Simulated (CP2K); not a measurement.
# CH5F2NSi (SMILES CN[SiH](F)F): GFN1-xTB

Aim: the energy difference between two shapes of CH5F2NSi at GFN1-xTB, from 2 runs. 

Program for the calculation: CP2K 2026.2.

4 further runs of the same task are left out: 4 set aside as unsound or not needed.

### 1 The structure to begin with

CH5F2NSi has 10 atoms, charge 0, and is taken as a singlet. SMILES: `CN[SiH](F)F`. Geometry: relaxed at GFN2-xTB. This is one conformer, not always the lowest.

Bond lengths: C1–N2 1.447 Å, N2–Si3 1.700 Å, Si3–F4 1.596 Å, Si3–F5 1.596 Å, C1–H6 1.091 Å, C1–H7 1.087 Å, C1–H8 1.095 Å, N2–H9 1.009 Å, Si3–H10 1.445 Å. Some angles: C1–N2–Si3 125.2°, N2–Si3–F4 107.6°, N2–Si3–F5 105.6°, F4–Si3–F5 105.8°, C1–N2–H9 112.2°, Si3–N2–H9 117.7°, N2–C1–H6 109.7°, N2–C1–H7 108.9°, N2–C1–H8 112.4°, N2–Si3–H10 122.3°.

### 2 The energy at GFN1-xTB

Contents of gas.inp:

```
&GLOBAL
 PROJECT_NAME gas
 RUN_TYPE ENERGY
 PRINT_LEVEL MEDIUM
&END

&FORCE_EVAL
 METHOD QUICKSTEP
 &DFT
  &QS
   METHOD XTB
   EPS_DEFAULT 1.0E-10
   &XTB
    GFN_TYPE 1
    CHECK_ATOMIC_CHARGES F
   &END
  &END
  &POISSON
   PERIODIC NONE
   POISSON_SOLVER ANALYTIC
  &END
  &SCF
   SCF_GUESS ATOMIC
   EPS_SCF 1.0E-07
   MAX_SCF 100
   ADDED_MOS 4
   &DIAGONALIZATION
    ALGORITHM STANDARD
   &END
   &MIXING
    METHOD BROYDEN_MIXING
    ALPHA 0.4
    NBUFFER 8
   &END
   &SMEAR ON
    METHOD FERMI_DIRAC
    ELECTRONIC_TEMPERATURE [K] 300
   &END
  &END
  &PRINT
   &MOMENTS
    PERIODIC F
    REFERENCE COM
    MAX_MOMENT 1
   &END
   &MO ON
    ENERGIES T
    OCCUPATION_NUMBERS T
    NDIGITS 6
    &EACH
     QS_SCF 0
    &END
    ADD_LAST NUMERIC
   &END
   &HIRSHFELD OFF
   &END
  &END
 &END
 &SUBSYS
  &CELL
   ABC 16.4 14.4 15.1
   PERIODIC NONE
  &END
  &COORD
   C      6.475755     7.301250     6.876165
   N      7.918165     7.194700     6.842285
   Si     8.928185     7.117400     8.208145
   F      8.636595     8.410450     9.097435
   F     10.413875     7.296780     7.652475
   H      6.125625     7.837110     5.992655
   H      6.184745     7.861780     7.761425
   H      5.986125     6.322840     6.907675
   H      8.248775     6.768340     5.989145
   H      8.922005     5.989550     9.110855
  &END
 &END
&END
```

On the command line:

```
$ OMP_NUM_THREADS=1 cp2k.psmp gas.inp > gas.out
```

Standard output:

```text
CP2K| version string:                                       CP2K version 2026.2
[...]
 GLOBAL| Method name                                                        CP2K
[...]
 GLOBAL| Run type                                                         ENERGY
[...]
                             - Atoms:                                         10
[...]
                             - Spherical basis functions:                     35
[...]
 Number of electrons:                                                         32
[...]
     1 NoMix/Diag. 0.40E+00    0.0     0.99656802       -20.1697299087 -2.02E+01
[...]
    50 Broy./Diag. 0.40E+00    0.0     0.00000009       -20.3364870085  1.21E-07
  *** SCF run converged in    50 steps ***
[...]
  Fermi energy:                                                -0.18602052966234
[...]
 TB_DIPOLE| Moment [Debye]         -1.87180546      -1.82603789      -0.95819337
 TB_DIPOLE| Derivative [a.u.]       0.00000000       0.00000000       0.00000000
[...]
 ENERGY| Total FORCE_EVAL ( QS ) energy [hartree]            -20.336487008463120
[...]
```

Wall time 0.97 s (1 thread of Intel Xeon 6975P-C (Granite Rapids), shared host); peak memory 0.19 GiB.

### 3 The distorted shape

Contents of qs.inp:

```
&GLOBAL
  PROJECT qs
  RUN_TYPE ENERGY
  PRINT_LEVEL MEDIUM
&END

&FORCE_EVAL
  METHOD QS
  &DFT
    &QS
      METHOD XTB
      EPS_DEFAULT 1.0E-10
      &XTB
        GFN_TYPE 1
        CHECK_ATOMIC_CHARGES F
      &END
    &END
    &POISSON
      PERIODIC NONE
      POISSON_SOLVER ANALYTIC
    &END
    # self-consistent field
    &SCF
      SCF_GUESS ATOMIC
      EPS_SCF 1.0E-07
      MAX_SCF 100
      ADDED_MOS 4
      &DIAGONALIZATION
        ALGORITHM STANDARD
      &END
      &MIXING
        METHOD BROYDEN_MIXING
        ALPHA 0.4
        NBUFFER 8
      &END
      &SMEAR ON
        METHOD FERMI_DIRAC
        ELECTRONIC_TEMPERATURE [K] 300
      &END
    &END
    &PRINT
      &MOMENTS
        PERIODIC F
        REFERENCE COM
        MAX_MOMENT 1
      &END
      &MO ON
        ENERGIES T
        OCCUPATION_NUMBERS T
        NDIGITS 6
        &EACH
          QS_SCF 0
        &END
        ADD_LAST NUMERIC
      &END
      &HIRSHFELD OFF
      &END
    &END
  &END
  # atoms, cell and kinds
  &SUBSYS
    &CELL
      ABC 16.5 14.5 15.1
      PERIODIC NONE
    &END
    &COORD
      C      6.443269     7.241624     7.063940
      N      7.856371     7.175006     6.795764
      Si     8.911242     7.191866     8.305726
      F      8.611345     8.477374     9.063920
      F     10.505016     7.338440     7.758516
      H      6.167668     7.906924     6.123842
      H      6.006234     7.823636     7.677444
      H      5.994984     6.432720     7.064462
      H      8.234465     6.770480     6.017588
      H      8.859619     6.022626     9.082412
    &END
  &END
&END
```

On the command line:

```
$ OMP_NUM_THREADS=1 cp2k.psmp -i qs.inp -o qs.out
```

Standard output:

```text
CP2K| version string:                                       CP2K version 2026.2
[...]
 GLOBAL| Method name                                                        CP2K
[...]
 GLOBAL| Run type                                                         ENERGY
[...]
                             - Atoms:                                         10
[...]
                             - Spherical basis functions:                     35
[...]
 Number of electrons:                                                         32
[...]
     1 NoMix/Diag. 0.40E+00    0.0     1.22218347       -20.0637044303 -2.01E+01
[...]
    67 Broy./Diag. 0.40E+00    0.0     0.00000006       -20.2529926192  5.76E-08
  *** SCF run converged in    67 steps ***
[...]
  Fermi energy:                                                -0.19382063591177
[...]
 TB_DIPOLE| Moment [Debye]         -2.14221849      -1.66381497      -0.12578861
 TB_DIPOLE| Derivative [a.u.]       0.00000000       0.00000000       0.00000000
[...]
 ENERGY| Total FORCE_EVAL ( QS ) energy [hartree]            -20.252992619186362
[...]
```

Run time: 0.97 s. Hardware: 1 thread of Intel Xeon 6975P-C (Granite Rapids), shared host; peak memory 0.19 GiB.

### 4 Results

At GFN1-xTB:

| quantity | value |
| --- | --- |
| first shape: total energy | -20.33649 Eh |
| first shape: dipole moment (from atomic charges alone) | 2.78 D |
| first shape: HOMO energy | -11.02 eV |
| first shape: LUMO energy | -4.18 eV |
| first shape: HOMO–LUMO gap | 6.84 eV |
| first shape: dispersion energy | -7.26 kJ/mol |
| distorted shape: total energy | -20.25299 Eh |
| distorted shape: dipole moment (from atomic charges alone) | 2.72 D |
| distorted shape: HOMO energy | -10.54 eV |
| distorted shape: LUMO energy | -4.40 eV |
| distorted shape: HOMO–LUMO gap | 6.14 eV |
| distorted shape: dispersion energy | -7.27 kJ/mol |
| energy change with the atoms displaced | 2.272 eV |

**Reading.** With the atoms displaced the energy rises by 2.27 eV (52 kcal/mol). The first shape isn't relaxed at this level, so the change isn't measured from a minimum. The dipole (first shape) comes from point charges on the atoms alone, without atomic dipoles, so it is partial. The dipole (distorted shape) comes from point charges on the atoms alone, without atomic dipoles, so it is partial.
